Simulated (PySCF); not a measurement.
**FGeH₃S: core binding energies at several levels of theory**

Aim: compute the core binding energies of FGeH₃S (`[F][GeH2][SH]`) at several levels, and see how far they spread and what each costs.

Computed with PySCF 2.14.0, with density-fitted response routines of our own, on a single molecule in the gas phase. Atoms count from 0, in the outputs and in this text.

## (1) Starting geometry

6 atoms, charge 0, multiplicity 1; geometry from: GFN2-xTB. The atoms were then displaced at random by about 0.01 Å, so the start is not that level's minimum.

Bonds of the start (Å): F0–Ge1 1.74, Ge1–S2 2.19, Ge1–H3 1.49, Ge1–H4 1.50, S2–H5 1.34.

## (2) Relaxing the molecule at PBE0-D3(BJ)/def2-SVP

What the job is given:

```
{"job": {"xc": "PBE0", "basis": "def2-SVP", "d3": "d3bj", "grid": 1, "shake": 0.01, "kind": "geom"}, "charge": 0, "multiplicity": 1}
F     -0.757520     1.241960     0.664180
Ge    -0.474390    -0.309750    -0.061620
S      1.673720    -0.314700    -0.472720
H     -1.323400    -0.279890    -1.282450
H     -0.941560    -1.251940     1.013320
H      1.847320     0.884320     0.094630
```

Started as:

```
$ OMP_NUM_THREADS=1 python probes_run.py task.json out
```

The driver reads the jobs from task.json and runs them one after another.

Output:

```text
step   0  E = -2575.92784294  max force = 0.016630
step   1  E = -2575.93004899  max force = 0.008578
step   2  E = -2575.93081917  max force = 0.000792
step   3  E = -2575.93083118  max force = 0.000223
optimisation converged
```

Run time: 4.6 s. Hardware: 1 thread of AMD EPYC 9R45, shared host; peak memory 0.35 GiB.

Relaxation path:

```csv
step,energy from step 0 (eV),largest force component (eV/Å)
0,0.0000,0.8551
1,-0.0600,0.4411
2,-0.0810,0.0407
3,-0.0813,0.0115
```

Close pairs (by a distance rule), those that changed most:

| bond | before (Å) | after (Å) | change (Å) |
| --- | --- | --- | --- |
| Ge1–H3 | 1.487 | 1.535 | +0.048 |
| Ge1–S2 | 2.187 | 2.221 | +0.034 |
| Ge1–H4 | 1.504 | 1.535 | +0.032 |
| S2–H5 | 1.338 | 1.352 | +0.014 |
| F0–Ge1 | 1.736 | 1.743 | +0.007 |

The end geometry stands in the next job.

```
                         at the end point                 value
  point group (found at 0.08 Å tolerance)                    C1
rotational constants (GHz, main isotopes)  11.371, 3.457, 2.747
                        dipole moment (D)                  1.10
```

## (3) Core-electron binding energies: SCAN, X2C

What the job is given:

```
{"job": {"kind": "xps"}, "charge": 0, "multiplicity": 1}
F     -0.747376     1.277294     0.580993
Ge    -0.528236    -0.291739    -0.145943
S      1.648017    -0.414780    -0.574635
H     -1.364046    -0.315720    -1.433232
H     -0.979329    -1.325186     0.896073
H      1.848780     0.762765     0.057999
```

With the program's defaults for keys left out, this is: delta-SCF UKS SCAN, pcX-2 on the ionised atom, pcseg-1 elsewhere, spin-free X2C.

Output:

```text
ground state, core basis on atom 0 (F), 105 functions
  cycle   1  E = -2594.83894078  |g| = 7.15e-01
  cycle   2  E = -2594.47056270  |g| = 1.67e+00
  cycle   3  E = -2594.91983543  |g| = 1.44e-01
  cycle   4  E = -2594.92406932  |g| = 7.55e-02
  cycle   5  E = -2594.92573140  |g| = 1.46e-02
  cycle   6  E = -2594.92577972  |g| = 4.74e-03
  cycle   7  E = -2594.92578625  |g| = 1.11e-03
  cycle   8  E = -2594.92578993  |g| = 2.73e-04
  E(ground) = -2595.06839404 Eh
hole in F 1s of atom 0
  cycle   1  E = -2568.59302011  |g| = 2.59e+00
  cycle   2  E = -2568.29189728  |g| = 2.22e+00
  cycle   3  E = -2569.34521545  |g| = 4.97e-01
  cycle   4  E = -2569.35817429  |g| = 4.39e-01
  cycle   5  E = -2569.49999583  |g| = 4.42e-02
  cycle   6  E = -2569.50133767  |g| = 1.75e-02
  cycle   7  E = -2569.50156635  |g| = 4.96e-03
  cycle   8  E = -2569.50158291  |g| = 1.21e-03
  cycle   9  E = -2569.50158410  |g| = 2.64e-04
  E(ion) = -2569.65186969 Eh   <S^2> = 0.7569   hole on atom = 1.000   binding energy = 691.619 eV
ground state, core basis on atom 2 (S), 116 functions
  cycle   1  E = -2595.02646358  |g| = 4.13e-01
  cycle   2  E = -2595.02384822  |g| = 1.52e-01
  cycle   3  E = -2595.01842281  |g| = 2.36e-01
  cycle   4  E = -2595.02767630  |g| = 1.41e-02
  cycle   5  E = -2595.02772943  |g| = 5.89e-03
  cycle   6  E = -2595.02773767  |g| = 6.79e-04
  cycle   7  E = -2595.02773801  |g| = 2.68e-04
  E(ground) = -2595.15372950 Eh
hole in S 1s of atom 2
  cycle   1  E = -2502.77701427  |g| = 5.08e+00
  cycle   2  E = -2503.16926781  |g| = 2.12e+00
  cycle   3  E = -2503.57619347  |g| = 9.29e-01
  cycle   4  E = -2503.89470258  |g| = 4.91e-01
  cycle   5  E = -2503.96699203  |g| = 2.38e-01
  cycle   6  E = -2503.98850770  |g| = 3.73e-02
  cycle   7  E = -2503.98894958  |g| = 1.34e-02
  cycle   8  E = -2503.98903949  |g| = 3.43e-03
  cycle   9  E = -2503.98904602  |g| = 5.46e-04
  cycle  10  E = -2503.98904403  |g| = 1.98e-04
  E(ion) = -2504.10732332 Eh   <S^2> = 0.7514   hole on atom = 1.000   binding energy = 2477.499 eV
hole in S 2p of atom 2
  cycle   1  E = -2588.33661751  |g| = 1.52e+00
  cycle   2  E = -2588.31698610  |g| = 1.21e+00
  cycle   3  E = -2588.72072880  |g| = 3.52e-01
  cycle   4  E = -2588.75828006  |g| = 2.19e-01
  cycle   5  E = -2588.77247191  |g| = 6.36e-02
  cycle   6  E = -2588.77429163  |g| = 1.71e-02
  cycle   7  E = -2588.77443083  |g| = 4.85e-03
  cycle   8  E = -2588.77444455  |g| = 7.66e-04
  cycle   9  E = -2588.77444421  |g| = 2.79e-04
  E(ion) = -2588.90802405 Eh   <S^2> = 0.7529   hole on atom = 1.001   binding energy = 169.954 eV
  2p3/2 = 169.715 eV   2p1/2 = 170.962 eV
```

Run time: 3.2 s. Hardware: 1 thread of AMD EPYC 9R45, shared host; peak memory 0.35 GiB.

The holes in one table. −ε is the ground-state orbital energy:

```csv
hole,stands for,environment,ΔSCF (eV; 2p as the shell's mean),−ε (eV),⟨S²⟩
F1s on F0,F0,fluorine bonded to Ge,691.62,666.1,0.757
S1s on S2,S2,"sulfur bonded to Ge, H",2477.50,2415.3,0.751
S2p on S2,S2,"sulfur bonded to Ge, H",170.13,158.4,0.753
```

With the spin-orbit splitting: S2 2p3/2 169.71, 2p1/2 170.96 eV. The table gives each 2p level as the mean over the whole 2p shell (two parts 2p3/2, one part 2p1/2), which differs a little from the single hole in the log.

## (4) Core-electron binding energies: B3LYP, X2C

Same as in step 3 but for these lines:

```diff
@@ -1,2 +1,2 @@
-{"job": {"kind": "xps"}, "charge": 0, "multiplicity": 1}
+{"job": {"kind": "xps", "xc": "B3LYP"}, "charge": 0, "multiplicity": 1}
 F     -0.747376     1.277294     0.580993
```

Level: delta-SCF UKS B3LYP, pcX-2 on the ionised atom, pcseg-1 elsewhere, spin-free X2C.

Output:

```text
ground state, core basis on atom 0 (F), 105 functions
  cycle   1  E = -2594.95337182  |g| = 6.80e-01
  cycle   2  E = -2594.73037987  |g| = 1.38e+00
  cycle   3  E = -2595.03455722  |g| = 9.93e-02
  cycle   4  E = -2595.03702740  |g| = 4.23e-02
  cycle   5  E = -2595.03757148  |g| = 5.64e-03
  cycle   6  E = -2595.03757791  |g| = 1.35e-03
  cycle   7  E = -2595.03758115  |g| = 2.29e-04
  E(ground) = -2595.04174305 Eh
hole in F 1s of atom 0
  cycle   1  E = -2568.71656020  |g| = 2.60e+00
  cycle   2  E = -2568.73177154  |g| = 2.12e+00
  cycle   3  E = -2569.60356866  |g| = 2.70e-01
  cycle   4  E = -2569.61089180  |g| = 1.72e-01
  cycle   5  E = -2569.63247368  |g| = 1.39e-02
  cycle   6  E = -2569.63260633  |g| = 4.44e-03
  cycle   7  E = -2569.63262188  |g| = 7.01e-04
  cycle   8  E = -2569.63262078  |g| = 2.00e-04
  E(ion) = -2569.63680556 Eh   <S^2> = 0.7547   hole on atom = 1.000   binding energy = 691.304 eV
ground state, core basis on atom 2 (S), 116 functions
  cycle   1  E = -2595.12024413  |g| = 2.27e-01
  cycle   2  E = -2595.11976376  |g| = 8.36e-02
  cycle   3  E = -2595.11925491  |g| = 9.66e-02
  cycle   4  E = -2595.12078314  |g| = 8.24e-03
  cycle   5  E = -2595.12079292  |g| = 1.28e-03
  cycle   6  E = -2595.12079354  |g| = 1.52e-04
  E(ground) = -2595.12500873 Eh
hole in S 1s of atom 2
  cycle   1  E = -2502.95146070  |g| = 5.14e+00
  cycle   2  E = -2503.42659050  |g| = 2.10e+00
  cycle   3  E = -2503.92040931  |g| = 7.20e-01
  cycle   4  E = -2504.10600401  |g| = 3.31e-01
  cycle   5  E = -2504.14362991  |g| = 1.46e-01
  cycle   6  E = -2504.15133908  |g| = 1.47e-02
  cycle   7  E = -2504.15142877  |g| = 5.79e-03
  cycle   8  E = -2504.15144651  |g| = 2.91e-04
  E(ion) = -2504.15572008 Eh   <S^2> = 0.7515   hole on atom = 1.000   binding energy = 2475.400 eV
hole in S 2p of atom 2
  cycle   1  E = -2588.45777795  |g| = 1.52e+00
  cycle   2  E = -2588.49986546  |g| = 1.16e+00
  cycle   3  E = -2588.86360916  |g| = 2.11e-01
  cycle   4  E = -2588.87521287  |g| = 1.57e-01
  cycle   5  E = -2588.88315866  |g| = 3.52e-02
  cycle   6  E = -2588.88374156  |g| = 4.79e-03
  cycle   7  E = -2588.88375064  |g| = 6.48e-04
  cycle   8  E = -2588.88375270  |g| = 9.34e-05
  E(ion) = -2588.88807237 Eh   <S^2> = 0.7518   hole on atom = 1.001   binding energy = 169.716 eV
  2p3/2 = 169.425 eV   2p1/2 = 170.655 eV
```

It took 4.6 s on 1 thread of AMD EPYC 9R45, shared host; peak memory 0.43 GiB.

Binding energies by hole, beside the orbital energy of the ground state; the difference holds orbital relaxation and, for a density functional, its self-interaction error:

| hole | stands for | environment | ΔSCF (eV; 2p as the shell's mean) | −ε (eV) | ⟨S²⟩ |
| --- | --- | --- | --- | --- | --- |
| F1s on F0 | F0 | fluorine bonded to Ge | 691.30 | 671.5 | 0.755 |
| S1s on S2 | S2 | sulfur bonded to Ge, H | 2475.40 | 2425.5 | 0.752 |
| S2p on S2 | S2 | sulfur bonded to Ge, H | 169.83 | 160.7 | 0.752 |

With the spin-orbit splitting: S2 2p3/2 169.42, 2p1/2 170.65 eV. The table gives each 2p level as the mean over the whole 2p shell (two parts 2p3/2, one part 2p1/2), which differs a little from the single hole in the log.

## (5) Core holes by ΔSCF: PBE0, X2C

Same as in step 4 but for these lines:

```diff
@@ -1,2 +1,2 @@
-{"job": {"kind": "xps", "xc": "B3LYP"}, "charge": 0, "multiplicity": 1}
+{"job": {"kind": "xps", "xc": "PBE0"}, "charge": 0, "multiplicity": 1}
 F     -0.747376     1.277294     0.580993
```

Method: delta-SCF UKS PBE0, pcX-2 on the ionised atom, pcseg-1 elsewhere, spin-free X2C.

Output:

```text
ground state, core basis on atom 0 (F), 105 functions
  cycle   1  E = -2594.38797496  |g| = 6.33e-01
  cycle   2  E = -2594.24262452  |g| = 1.17e+00
  cycle   3  E = -2594.46123996  |g| = 8.08e-02
  cycle   4  E = -2594.46291917  |g| = 3.22e-02
  cycle   5  E = -2594.46322789  |g| = 3.69e-03
  cycle   6  E = -2594.46323273  |g| = 8.62e-04
  cycle   7  E = -2594.46323212  |g| = 1.86e-04
  E(ground) = -2594.46651408 Eh
hole in F 1s of atom 0
  cycle   1  E = -2568.16108269  |g| = 2.60e+00
  cycle   2  E = -2568.28084906  |g| = 2.01e+00
  cycle   3  E = -2569.06040927  |g| = 2.36e-01
  cycle   4  E = -2569.06895539  |g| = 1.28e-01
  cycle   5  E = -2569.08083530  |g| = 1.14e-02
  cycle   6  E = -2569.08092135  |g| = 3.28e-03
  cycle   7  E = -2569.08092955  |g| = 6.70e-04
  cycle   8  E = -2569.08092919  |g| = 1.75e-04
  E(ion) = -2569.08422903 Eh   <S^2> = 0.7553   hole on atom = 1.000   binding energy = 690.687 eV
ground state, core basis on atom 2 (S), 116 functions
  cycle   1  E = -2594.54618324  |g| = 2.84e-01
  cycle   2  E = -2594.54530903  |g| = 1.03e-01
  cycle   3  E = -2594.54464379  |g| = 1.19e-01
  cycle   4  E = -2594.54698379  |g| = 5.48e-03
  cycle   5  E = -2594.54698458  |g| = 9.38e-04
  cycle   6  E = -2594.54698887  |g| = 6.46e-05
  E(ground) = -2594.55039504 Eh
hole in S 1s of atom 2
  cycle   1  E = -2502.40066925  |g| = 5.13e+00
  cycle   2  E = -2502.98130690  |g| = 1.97e+00
  cycle   3  E = -2503.43821495  |g| = 6.11e-01
  cycle   4  E = -2503.57087916  |g| = 2.70e-01
  cycle   5  E = -2503.59674927  |g| = 1.09e-01
  cycle   6  E = -2503.60104235  |g| = 1.08e-02
  cycle   7  E = -2503.60109216  |g| = 4.06e-03
  cycle   8  E = -2503.60110025  |g| = 2.21e-04
  E(ion) = -2503.60456398 Eh   <S^2> = 0.7516   hole on atom = 1.000   binding energy = 2474.762 eV
hole in S 2p of atom 2
  cycle   1  E = -2587.89083095  |g| = 1.51e+00
  cycle   2  E = -2587.99528501  |g| = 1.07e+00
  cycle   3  E = -2588.30233374  |g| = 1.78e-01
  cycle   4  E = -2588.31088977  |g| = 1.30e-01
  cycle   5  E = -2588.31646104  |g| = 2.81e-02
  cycle   6  E = -2588.31682654  |g| = 3.84e-03
  cycle   7  E = -2588.31683346  |g| = 5.99e-04
  cycle   8  E = -2588.31683378  |g| = 9.47e-05
  E(ion) = -2588.32033270 Eh   <S^2> = 0.7521   hole on atom = 1.001   binding energy = 169.529 eV
  2p3/2 = 169.235 eV   2p1/2 = 170.461 eV
```

It took 4.5 s on 1 thread of AMD EPYC 9R45, shared host; peak memory 0.43 GiB.

Binding energies by hole, beside the orbital energy of the ground state; the difference holds orbital relaxation and, for a density functional, its self-interaction error:

```
     hole  stands for             environment  ΔSCF (eV; 2p as the shell's mean)  −ε (eV)   ⟨S²⟩
F1s on F0          F0   fluorine bonded to Ge                             690.69    673.9  0.755
S1s on S2          S2  sulfur bonded to Ge, H                            2474.76   2430.1  0.752
S2p on S2          S2  sulfur bonded to Ge, H                             169.64    161.8  0.752
```

With the spin-orbit splitting: S2 2p3/2 169.23, 2p1/2 170.46 eV. The table gives each 2p level as the mean over the whole 2p shell (two parts 2p3/2, one part 2p1/2), which differs a little from the single hole in the log.

## (6) Core holes by ΔSCF: PBE, X2C

Same as in step 5 but for these lines:

```diff
@@ -1,2 +1,2 @@
-{"job": {"kind": "xps", "xc": "PBE0"}, "charge": 0, "multiplicity": 1}
+{"job": {"kind": "xps", "xc": "PBE"}, "charge": 0, "multiplicity": 1}
 F     -0.747376     1.277294     0.580993
```

Level: delta-SCF UKS PBE, pcX-2 on the ionised atom, pcseg-1 elsewhere, spin-free X2C.

Output:

```text
ground state, core basis on atom 0 (F), 105 functions
  cycle   1  E = -2594.30411976  |g| = 6.89e-01
  cycle   2  E = -2593.80022227  |g| = 1.87e+00
  cycle   3  E = -2594.38171329  |g| = 1.64e-01
  cycle   4  E = -2594.38783201  |g| = 8.93e-02
  cycle   5  E = -2594.39028147  |g| = 1.68e-02
  cycle   6  E = -2594.39036049  |g| = 4.70e-03
  cycle   7  E = -2594.39036802  |g| = 1.13e-03
  cycle   8  E = -2594.39036651  |g| = 1.72e-04
  E(ground) = -2594.39490833 Eh
hole in F 1s of atom 0
  cycle   1  E = -2568.09186136  |g| = 2.62e+00
  cycle   2  E = -2566.92669050  |g| = 2.56e+00
  cycle   3  E = -2568.59214424  |g| = 7.66e-01
  cycle   4  E = -2568.81457286  |g| = 5.19e-01
  cycle   5  E = -2569.00891189  |g| = 9.11e-02
  cycle   6  E = -2569.01519574  |g| = 3.10e-02
  cycle   7  E = -2569.01588432  |g| = 7.62e-03
  cycle   8  E = -2569.01592383  |g| = 1.46e-03
  cycle   9  E = -2569.01592603  |g| = 2.34e-04
  E(ion) = -2569.02046728 Eh   <S^2> = 0.7543   hole on atom = 1.000   binding energy = 690.474 eV
ground state, core basis on atom 2 (S), 116 functions
  cycle   1  E = -2594.47463219  |g| = 3.57e-01
  cycle   2  E = -2594.47302601  |g| = 1.21e-01
  cycle   3  E = -2594.46770437  |g| = 2.11e-01
  cycle   4  E = -2594.47531865  |g| = 1.50e-02
  cycle   5  E = -2594.47535890  |g| = 3.32e-03
  cycle   6  E = -2594.47536363  |g| = 3.29e-04
  E(ground) = -2594.48002720 Eh
hole in S 1s of atom 2
  cycle   1  E = -2502.37155505  |g| = 5.17e+00
  cycle   2  E = -2500.25403322  |g| = 2.97e+00
  cycle   3  E = -2494.55905171  |g| = 2.88e+00
  cycle   4  E = -2503.41033835  |g| = 5.83e-01
  cycle   5  E = -2503.16550393  |g| = 1.00e+00
  cycle   6  E = -2503.57916862  |g| = 4.66e-02
  cycle   7  E = -2503.58018380  |g| = 2.58e-02
  cycle   8  E = -2503.58052097  |g| = 8.22e-03
  cycle   9  E = -2503.58055263  |g| = 1.05e-03
  cycle  10  E = -2503.58055410  |g| = 3.95e-04
  E(ion) = -2503.58528772 Eh   <S^2> = 0.7512   hole on atom = 1.000   binding energy = 2473.372 eV
hole in S 2p of atom 2
  cycle   1  E = -2587.83322101  |g| = 1.53e+00
  cycle   2  E = -2587.58143896  |g| = 1.42e+00
  cycle   3  E = -2588.16115799  |g| = 4.74e-01
  cycle   4  E = -2588.23682680  |g| = 2.69e-01
  cycle   5  E = -2588.25773189  |g| = 8.47e-02
  cycle   6  E = -2588.26173558  |g| = 1.33e-02
  cycle   7  E = -2588.26182301  |g| = 3.14e-03
  cycle   8  E = -2588.26182686  |g| = 1.70e-04
  E(ion) = -2588.26660816 Eh   <S^2> = 0.7513   hole on atom = 1.001   binding energy = 169.076 eV
  2p3/2 = 168.806 eV   2p1/2 = 170.047 eV
```

Run time: 2.2 s. Hardware: 1 thread of AMD EPYC 9R45, shared host; peak memory 0.43 GiB.

Binding energies by hole, beside the orbital energy of the ground state; the difference holds orbital relaxation and, for a density functional, its self-interaction error:

| hole | stands for | environment | ΔSCF (eV; 2p as the shell's mean) | −ε (eV) | ⟨S²⟩ |
| --- | --- | --- | --- | --- | --- |
| F1s on F0 | F0 | fluorine bonded to Ge | 690.47 | 660.0 | 0.754 |
| S1s on S2 | S2 | sulfur bonded to Ge, H | 2473.37 | 2403.2 | 0.751 |
| S2p on S2 | S2 | sulfur bonded to Ge, H | 169.22 | 155.1 | 0.751 |

With the spin-orbit splitting: S2 2p3/2 168.81, 2p1/2 170.05 eV. The table gives each 2p level as the mean over the whole 2p shell (two parts 2p3/2, one part 2p1/2), which differs a little from the single hole in the log.

## (7) Core holes by ΔSCF: HF, X2C

Same as in step 6 but for these lines:

```diff
@@ -1,2 +1,2 @@
-{"job": {"kind": "xps", "xc": "PBE"}, "charge": 0, "multiplicity": 1}
+{"job": {"kind": "xps", "xc": "HF"}, "charge": 0, "multiplicity": 1}
 F     -0.747376     1.277294     0.580993
```

Method: delta-SCF UKS HF, pcX-2 on the ionised atom, pcseg-1 elsewhere, spin-free X2C.

Output:

```text
ground state, core basis on atom 0 (F), 105 functions
  cycle   1  E = -2592.08364960  |g| = 5.58e-01
  cycle   2  E = -2592.13580610  |g| = 3.84e-01
  cycle   3  E = -2592.15673283  |g| = 4.14e-02
  cycle   4  E = -2592.15749115  |g| = 1.38e-02
  cycle   5  E = -2592.15759453  |g| = 3.46e-03
  cycle   6  E = -2592.15760293  |g| = 8.82e-04
  cycle   7  E = -2592.15760355  |g| = 2.41e-04
  E(ground) = -2592.15760355 Eh
hole in F 1s of atom 0
  cycle   1  E = -2565.86721703  |g| = 2.56e+00
  cycle   2  E = -2566.54314483  |g| = 1.18e+00
  cycle   3  E = -2566.77169136  |g| = 7.56e-02
  cycle   4  E = -2566.77318299  |g| = 1.68e-02
  cycle   5  E = -2566.77338094  |g| = 6.29e-03
  cycle   6  E = -2566.77341278  |g| = 1.41e-03
  cycle   7  E = -2566.77341462  |g| = 4.92e-04
  E(ion) = -2566.77341462 Eh   <S^2> = 0.7611   hole on atom = 1.000   binding energy = 690.739 eV
ground state, core basis on atom 2 (S), 116 functions
  cycle   1  E = -2592.23812971  |g| = 1.12e-01
  cycle   2  E = -2592.23856038  |g| = 3.89e-02
  cycle   3  E = -2592.23875722  |g| = 1.47e-02
  cycle   4  E = -2592.23879153  |g| = 8.62e-04
  cycle   5  E = -2592.23879196  |g| = 3.11e-04
  E(ground) = -2592.23879196 Eh
hole in S 1s of atom 2
  cycle   1  E = -2499.98102299  |g| = 5.05e+00
  cycle   2  E = -2501.02209164  |g| = 1.13e+00
  cycle   3  E = -2501.15200599  |g| = 1.17e-01
  cycle   4  E = -2501.15527051  |g| = 2.29e-02
  cycle   5  E = -2501.15545400  |g| = 7.25e-03
  cycle   6  E = -2501.15548330  |g| = 2.85e-03
  cycle   7  E = -2501.15549392  |g| = 1.35e-03
  cycle   8  E = -2501.15549837  |g| = 6.02e-04
  cycle   9  E = -2501.15549937  |g| = 2.52e-04
  E(ion) = -2501.15549937 Eh   <S^2> = 0.7539   hole on atom = 1.000   binding energy = 2478.503 eV
hole in S 2p of atom 2
  cycle   1  E = -2585.58831900  |g| = 1.49e+00
  cycle   2  E = -2585.95383702  |g| = 5.36e-01
  cycle   3  E = -2586.00561768  |g| = 3.06e-02
  cycle   4  E = -2586.00606915  |g| = 1.46e-02
  cycle   5  E = -2586.00616785  |g| = 5.61e-03
  cycle   6  E = -2586.00619581  |g| = 2.08e-03
  cycle   7  E = -2586.00620188  |g| = 7.28e-04
  cycle   8  E = -2586.00620295  |g| = 3.50e-04
  E(ion) = -2586.00620295 Eh   <S^2> = 0.7574   hole on atom = 1.001   binding energy = 169.597 eV
  2p3/2 = 169.223 eV   2p1/2 = 170.408 eV
```

Run time: 2.9 s. Hardware: 1 thread of AMD EPYC 9R45, shared host; peak memory 0.43 GiB.

The holes in one table. −ε is the ground-state orbital energy:

| hole | stands for | environment | ΔSCF (eV; 2p as the shell's mean) | −ε (eV) | ⟨S²⟩ |
| --- | --- | --- | --- | --- | --- |
| F1s on F0 | F0 | fluorine bonded to Ge | 690.74 | 715.4 | 0.761 |
| S1s on S2 | S2 | sulfur bonded to Ge, H | 2478.50 | 2510.5 | 0.754 |
| S2p on S2 | S2 | sulfur bonded to Ge, H | 169.62 | 181.0 | 0.757 |

With the spin-orbit splitting: S2 2p3/2 169.22, 2p1/2 170.41 eV. The table gives each 2p level as the mean over the whole 2p shell (two parts 2p3/2, one part 2p1/2), which differs a little from the single hole in the log.

(Part 1 of 2 ends here.)
